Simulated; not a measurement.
# SrFeO3: the cost of one run

Method: DFT PBE, scalar-relativistic, plane waves, PAW.

### Step 1. The structure to begin with

The structure is cubic, space group Pm-3m (No. 221). The conventional cell has a = 3.829 Å, b = 3.829 Å, c = 3.829 Å, α = 90.00°, β = 90.00°, γ = 90.00°. Around Sr (site symmetry m-3m) lie 12 O at 2.71 Å. Fe (site symmetry m-3m) is surrounded by 6 O at 1.91 Å. Around O (site symmetry 4/mmm) lie 2 Fe at 1.91 Å and 4 Sr at 2.71 Å.

Coordinates:

```xyz
5
Lattice="3.8288 0.0000 0.0000 0.0000 3.8288 0.0000 0.0000 0.0000 3.8288" Properties=species:S:1:pos:R:3 pbc="T T T"
Sr    0.0000    0.0000    0.0000
Fe    1.9144    1.9144    1.9144
O     0.0000    1.9144    1.9144
O     1.9144    0.0000    1.9144
O     1.9144    1.9144    0.0000
```

Starting moments: Fe 4.00 μB.

### Step 2. First run, at the start cell

File input.yaml:

```yaml
crystal:
  lattice:
    - [3.8288137933, 0.0, 0.0]
    - [0.0, 3.8288137933, 0.0]
    - [0.0, 0.0, 3.8288137933]
  atoms:
    - { symbol: Sr, position: [0.0, 0.0, 0.0] }
    - { symbol: Fe, position: [0.5, 0.5, 0.5], spin: 4.0 }
    - { symbol: O, position: [0.0, 0.5, 0.5] }
    - { symbol: O, position: [0.5, 0.0, 0.5] }
    - { symbol: O, position: [0.5, 0.5, 0.0] }
basis:
  ecutwfc: 420
  ecutrho_ratio: 4
kpoints:
  mp_grid: { grid: [8, 8, 8] }
hamiltonian:
  xc: pbe
scf:
  occupations: { method: gaussian, width: 0.05 }
output:
  forces: true
  stress: true
  eigenvalues: true
  populations: true
magnetization:
  spin_polarized: true
```

Run with:

```console
$ dft run input.yaml --threads 2 --pin off --max-ram 5120MiB --backend cpu --events-out ev --progress --plain --runs-dir out
```

**Question.** How long does this run take on 2 threads of AMD EPYC 9B45 (Zen 5), shared host, and how much memory does it need?

About 1.9 s, with a peak of 0.47 GiB.
